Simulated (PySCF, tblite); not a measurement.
# C5H12P2Se: geometry, infrared bands and NMR shifts

What infrared bands and NMR shifts should C5H12P2Se (`C[C@@H]1C[P@]1(=[Se])CCP`) show?

The runs use tblite 0.8.0 and PySCF 2.14.0, with density-fitted response routines of our own; the level of theory stands in each step. All values are computed, except where a source is named. Atoms are numbered from 0 throughout.

**1. The starting structure**

20 atoms, charge 0, multiplicity 1; geometry from: force field or distance geometry start.

Bonds of the start (Å): C0–C1 1.48, C1–C2 1.51, C2–P3 1.83, P3–Se4 2.00, P3–C5 1.81, C5–C6 1.54, C6–P7 1.85, P3–C1 1.79, C0–H8 1.13, C0–H9 1.08, C0–H10 1.13, C1–H11 1.13, C2–H12 1.12, C2–H13 1.12, C5–H14 1.11, C5–H15 1.08, C6–H16 1.09, C6–H17 1.12, P7–H18 1.43, P7–H19 1.43.

**2. Relaxing the molecule with GFN2-xTB**

What the job is given:

```
{"job": {"kind": "relax", "xc": "GFN2-xTB", "basis": "xTB"}, "charge": 0, "multiplicity": 1}
C     -2.739900    -0.254500    -0.239200
C     -1.769800    -0.774300     0.749800
C     -0.919100     0.141800     1.603400
P     -0.015600    -0.888700     0.393200
Se     0.528700    -2.810500     0.364900
C      0.599600     0.018500    -1.042900
C      2.115000    -0.203900    -1.200500
P      2.868700     0.422700     0.366500
H     -3.118600    -1.152300    -0.802400
H     -2.374900     0.521400    -0.899100
H     -3.603700     0.173600     0.350100
H     -2.161900    -1.649900     1.354600
H     -0.759000    -0.138200     2.672000
H     -0.922400     1.218100     1.310300
H      0.411700     1.095700    -0.856300
H      0.129200    -0.292600    -1.960100
H      2.325900    -1.250200    -1.424100
H      2.450000     0.405300    -2.079100
H      3.943800    -0.354200     0.887900
H      3.007000     1.840800     0.447900
```

On the command line:

```
$ OMP_NUM_THREADS=1 python probes_run.py task.json out
```

The driver reads the jobs from task.json and runs them one after another.

**Question.** This job is followed by: GFN2-xTB harmonic vibrations, gas phase; GIAO PBE0/pcSseg-1 NMR shielding, non-relativistic, gas phase. Predict these results of the whole session: strongest single infrared mode (GFN2-xTB); zero-point energy (GFN2-xTB); ¹³C shifts against TMS (PBE0/pcSseg-1); ¹H shifts against TMS (PBE0/pcSseg-1, means over atoms taken as alike); ³¹P shifts against H3PO4 (PBE0/pcSseg-1); ⁷⁷Se shifts against Me2Se (PBE0/pcSseg-1).

**Answer**, as computed:

| quantity | value |
| --- | --- |
| strongest single infrared mode (GFN2-xTB) | 2332 cm⁻¹, 137 km/mol |
| zero-point energy (GFN2-xTB) | 97.0 kcal/mol |
| ¹³C shifts against TMS (PBE0/pcSseg-1) | 33.9, 32.9, 27.6, 17.6, 13.8 ppm |
| ¹H shifts against TMS (PBE0/pcSseg-1, means over atoms taken as alike) | 2.56, 2.47, 2.41, 2.27, 1.93, 1.69, 1.36, 1.24, 0.94 ppm |
| ³¹P shifts against H3PO4 (PBE0/pcSseg-1) | -82.3, -187.3 ppm |
| ⁷⁷Se shifts against Me2Se (PBE0/pcSseg-1) | -568 ppm |

The optimisation took 124 steps and gained 1.997 eV; among the close pairs (by a distance rule), P3–Se4 changed most, from 1.998 to 2.091 Å. No mode is imaginary among the 54: a minimum at this level. The strongest single mode, at 2332 cm⁻¹, moves mainly H18. GFN2-xTB is a fitted tight-binding method: band positions and strengths are rough. Its intensities can rank the bands wrongly. At PBE0/pcSseg-1: The widest tensor belongs to Se4: span 921 ppm, with a paramagnetic part of -674 ppm. Spin-orbit coupling is left out, which matters for shieldings and couplings at and beside the heavy atoms.

Wall times with 20 atoms in the input: PBE0/pcSseg-1 NMR shielding in PySCF, 62 s, on one thread of Arm Neoverse V1. The hosts were shared with other jobs, which can slow a run.
